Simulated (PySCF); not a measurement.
**ScN2H4Cl (SMILES [NH2][Sc]([NH2])[Cl]) at 4 levels**

Wanted: a comparison of 4 runs (HF/def2-SVP, B3LYP/6-31G*, MP2/def2-TZVP, CCSD/6-31G**) of ScN2H4Cl. The job is set up through a Python script.

Program for the calculation: PySCF 2.14.0.

**1. The molecule**

The species is ScN2H4Cl (8 atoms), meant as a singlet with charge 0. SMILES: `[NH2][Sc]([NH2])[Cl]`. The shape is that of a PBE0-D4/def2-TZVP optimisation. This is one conformer, not always the lowest.

Bond lengths: N1–Sc2 1.968 Å, Sc2–N3 1.968 Å, Sc2–Cl4 2.330 Å, N1–H5 1.013 Å, N1–H6 1.013 Å, N3–H7 1.013 Å, N3–H8 1.013 Å. Angles: N1–Sc2–N3 116.5°, N1–Sc2–Cl4 121.8°, N3–Sc2–Cl4 121.8°, Sc2–N1–H5 126.1°, Sc2–N1–H6 126.4°, Sc2–N3–H7 126.1°, Sc2–N3–H8 126.4°, H5–N1–H6 107.4°, H7–N3–H8 107.4°.

**2. Energy and gradient at HF/def2-SVP (run 1)**

Input file geometry.xyz:

```xyz
8
ClH4N2Sc
N      0.262000     1.539800    -0.713500
Sc     0.557400    -0.111300     0.316500
N     -0.906900    -1.426500     0.304400
Cl     2.536400    -0.489100     1.487600
H      0.913200     2.309700    -0.807500
H     -0.566200     1.776200    -1.246100
H     -0.911300    -2.320000     0.781200
H     -1.792500    -1.335900    -0.178200
```

Input file run.py:

```python
# [NH2][Sc]([NH2])[Cl]
from pyscf import gto

system = gto.Mole()
system.atom = 'geometry.xyz'
system.basis = 'def2-svp'
system.max_memory = 1860
system.verbose = 4
system.build()

mf = system.RHF()
mf.conv_tol = 1e-10
mf.kernel()
if not mf.converged:
    mf = mf.newton().run(mf.mo_coeff, mf.mo_occ)

etot = mf.e_tot
print('E(%s) = %.9f' % ('HF', etot))
grad = mf.nuc_grad_method().kernel()
mf.analyze()
```

The run is started by

```sh
$ OMP_NUM_THREADS=1 python run.py
```

What it wrote:

```text
PySCF version 2.14.0

[... 92 lines left out ...]
MO #7   energy= -15.513088644662   occ= 2
[... 17 lines left out ...]
MO #25  energy= -0.428784319494748 occ= 2
[... 17 lines left out ...]
MO #43  energy= 0.64713343034226   occ= 0
[... 17 lines left out ...]
MO #61  energy= 1.10427164080493   occ= 0
[... 17 lines left out ...]
MO #79  energy= 1.77419628961424   occ= 0
[... 17 lines left out ...]
MO #97  energy= 3.77699484967761   occ= 0
[... 108 lines left out ...]
Dipole moment(X, Y, Z, Debye): -2.68551,  0.51230, -1.58866
```

It took 28 s on 1 thread of Intel Xeon at 2.50GHz (Skylake/Cascade Lake), shared host; peak memory 0.2 GiB.

**3. Energy and forces at B3LYP/6-31G(d) (spherical functions) (run 2)**

Input file calc.py:

```python
# [NH2][Sc]([NH2])[Cl]
from pyscf import gto, dft

mol = gto.M(
    atom='''
N    0.262000   1.539800  -0.713500
Sc   0.557400  -0.111300   0.316500
N   -0.906900  -1.426500   0.304400
Cl   2.536400  -0.489100   1.487600
H    0.913200   2.309700  -0.807500
H   -0.566200   1.776200  -1.246100
H   -0.911300  -2.320000   0.781200
H   -1.792500  -1.335900  -0.178200
''',
    spin=0,
    verbose=3,
    basis='6-31g*',
    charge=0,
    max_memory=1860,
)

mf = dft.RKS(mol, xc='b3lyp')
mf.conv_tol = 1e-10
mf.grids.level = 5
mf.kernel()
if not mf.converged:
    mf = mf.newton().run(mf.mo_coeff, mf.mo_occ)

etot = mf.e_tot
print(f'total energy: {etot:.8f} hartree')
grad = mf.nuc_grad_method().kernel()
mf.analyze()
```

The run is started by

```sh
$ OMP_NUM_THREADS=1 python calc.py
```

What it wrote:

```text
converged SCF energy = -1332.92777610002
[... 22 lines left out ...]
MO #13  energy= -2.10198635052904  occ= 2
[... 14 lines left out ...]
MO #28  energy= -0.248650010662538 occ= 2
[... 14 lines left out ...]
MO #43  energy= 0.212911866590384  occ= 0
[... 14 lines left out ...]
MO #58  energy= 0.855626093716916  occ= 0
[... 14 lines left out ...]
MO #73  energy= 1.64999348971013   occ= 0
[... 14 lines left out ...]
MO #88  energy= 2.53301124643468   occ= 0
[... 9 lines left out ...]
Dipole moment(X, Y, Z, Debye): -3.25960,  0.62196, -1.92884
```

It took 86 s on 1 thread of Intel Xeon at 2.50GHz (Skylake/Cascade Lake), shared host; peak memory 0.86 GiB.

Run 3 isn't shown in full; the table further down has it.

**4. The energy at CCSD/6-31G(d,p) (spherical functions) (run 4)**

Input file input.xyz:

```xyz
8
ClH4N2Sc
N      0.262000     1.539800    -0.713500
Sc     0.557400    -0.111300     0.316500
N     -0.906900    -1.426500     0.304400
Cl     2.536400    -0.489100     1.487600
H      0.913200     2.309700    -0.807500
H     -0.566200     1.776200    -1.246100
H     -0.911300    -2.320000     0.781200
H     -1.792500    -1.335900    -0.178200
```

Input file run.py:

```python
from pyscf import gto, scf, cc

system = gto.M(
    atom='input.xyz',
    basis='6-31g**',
    max_memory=1860,
    verbose=4,
)

mf = scf.RHF(system)
mf.conv_tol = 1e-10
mf.kernel()
if not mf.converged:
    mf = mf.newton().run(mf.mo_coeff, mf.mo_occ)

mycc = cc.CCSD(mf, frozen=12)
mycc.kernel()
e_tot = mycc.e_tot
print('E = %.10f Eh' % e_tot)
dip = mf.dip_moment()
pop, q = mf.mulliken_pop()
```

The run is started by

```sh
$ OMP_NUM_THREADS=1 python run.py
```

What it wrote:

```text
PySCF version 2.14.0

[... 64 lines left out ...]
converged SCF energy = -1330.59574711514
[... 12 lines left out ...]
Init t2, MP2 energy = -1331.30746123199  E_corr(MP2) -0.711714116845029
[... 14 lines left out ...]
CCSD converged
[... 2 lines left out ...]
Dipole moment(X, Y, Z, Debye): -3.10583,  0.59251, -1.83746
[... 109 lines left out ...]
charge of    7H =      0.28413
```

It took 58 s on 1 thread of Intel Xeon at 2.50GHz (Skylake/Cascade Lake), shared host; peak memory 0.68 GiB.

**5. Overview of the runs**

| run | level | integration grid | frozen core orbitals | energy (Eh) | dipole moment (D) of the reference | HOMO energy (eV) | LUMO energy (eV) | wall time |
| --- | --- | --- | --- | --- | --- | --- | --- | --- |
| 1 | HF/def2-SVP | – | – | -1330.334576 | 3.16 | -10.50 | 0.91 | 28 s |
| 2 | B3LYP/6-31G* (spherical functions) | 5 | – | -1332.927776 | 3.84 | -6.77 | -1.83 | 86 s |
| 3 | MP2/def2-TZVP | – | 12 | -1331.618162 | 3.06 | -10.63 | 0.92 | 5.2 min |
| 4 | CCSD/6-31G** (spherical functions) | – | 12 | -1331.354732 | 3.66 | -10.52 | 0.99 | 58 s |

**6. Results**

| quantity | value |
| --- | --- |
| run 4: total energy | -1331.35473 Eh |
| run 4: dipole moment (Hartree–Fock density) | 3.66 D |
| run 4: HOMO energy (Hartree–Fock orbitals) | -10.52 eV |
| run 4: LUMO energy (Hartree–Fock orbitals) | 0.99 eV |
| run 4: HOMO–LUMO gap (Hartree–Fock orbitals) | 11.52 eV |
| run 4: correlation energy (12 core orbitals frozen) | -759.0 mEh |
| run 4: T1 diagnostic | 0.015 |

All runs together took 8.1 min, the longest 5.2 min.
